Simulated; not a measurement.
# CH4AlNO: the cost of one run

Program: an electronic-structure code, driven from Python. Level of theory: r2SCAN0/cc-pVDZ. These are calculated values, not measurements.

### 1 The system

Bond lengths: N1–C2 1.240 Å, C2–O3 1.397 Å, O3–Al4 1.807 Å, N1–H5 1.075 Å, C2–H6 1.093 Å, Al4–H7 1.605 Å, Al4–H8 1.622 Å. Angles: N1–C2–O3 121.1°, N1–C2–H6 118.5°, O3–C2–H6 120.4°, C2–N1–H5 126.9°, C2–O3–Al4 130.3°, O3–Al4–H7 121.7°, O3–Al4–H8 119.9°, H7–Al4–H8 118.1°.

No structure file is read: the coordinates are typed or built in the script.

### 2 The code

Contents of ch4alno_bend.py:

```python
"""Energy of CH4AlNO against one bond angle."""

import dft as az
from ase import Atoms

atoms = Atoms(["N", "C", "O", "Al", "H", "H", "H", "H"], positions=[
    (0.0616, 1.7096, -0.2331),
    (0.676, 1.0936, 0.65),
    (0.5771, -0.2953, 0.7643),
    (-0.3249, -1.4894, -0.2486),
    (-0.6207, 1.2961, -0.9539),
    (1.3179, 1.6596, 1.3293),
    (-0.3022, -3.0609, 0.079),
    (-1.2927, -0.9705, -1.4428),
])

# relax first, so that the scan starts from a minimum
first = (
    az.Crystal.molecule_from_ase(atoms).calculation()
    .basis(gaussian="cc-pVDZ")
    .functional("r2scan0")
    .relax(force_tolerance=0.02, max_steps=80)
)
atoms.positions = first.run().report["positions_ang"]

rows = []
for angle in [90, 100, 110, 120, 135, 150, 165, 179]:
    bent = atoms.copy()
    bent.set_angle(1, 2, 3, angle, indices=[3, 6, 7])
    job = (
        az.Crystal.molecule_from_ase(bent).calculation()
        .basis(gaussian="cc-pVDZ")
        .functional("r2scan0")
    )
    rows.append((angle, job.run().report["free_energy_ev"]))
floor = min(e for _, e in rows)
for angle, e in rows:
    print(f"angle C1-O2-Al3 = {angle:3d} deg   {1000 * (e - floor):9.1f} meV")
```

### 3 What the engine is handed

The package turns the script's settings into the engine's input (first run):

```yaml
crystal:
  periodic: [false, false, false]
  atoms:
    - { symbol: "N", position_ang: [0.0616, 1.7096, -0.2331] }
    - { symbol: C, position_ang: [0.676, 1.0936, 0.65] }
    - { symbol: O, position_ang: [0.5771, -0.2953, 0.7643] }
    - { symbol: Al, position_ang: [-0.3249, -1.4894, -0.2486] }
    - { symbol: H, position_ang: [-0.6207, 1.2961, -0.9539] }
    - { symbol: H, position_ang: [1.3179, 1.6596, 1.3293] }
    - { symbol: H, position_ang: [-0.3022, -3.0609, 0.079] }
    - { symbol: H, position_ang: [-1.2927, -0.9705, -1.4428] }
basis:
  gaussian:
    orbitals: cc-pVDZ
hamiltonian:
  xc: r2scan0
relax:
  f_tol: 0.02
  max_steps: 80
```

### 4 Running it

On the command line:

```bash
python ch4alno_bend.py
```

**Question.** How long does this script take on 1 thread of Arm Neoverse V1, shared host, and how much memory does it need?

About 3.8 min, with a peak of 0.24 GiB.
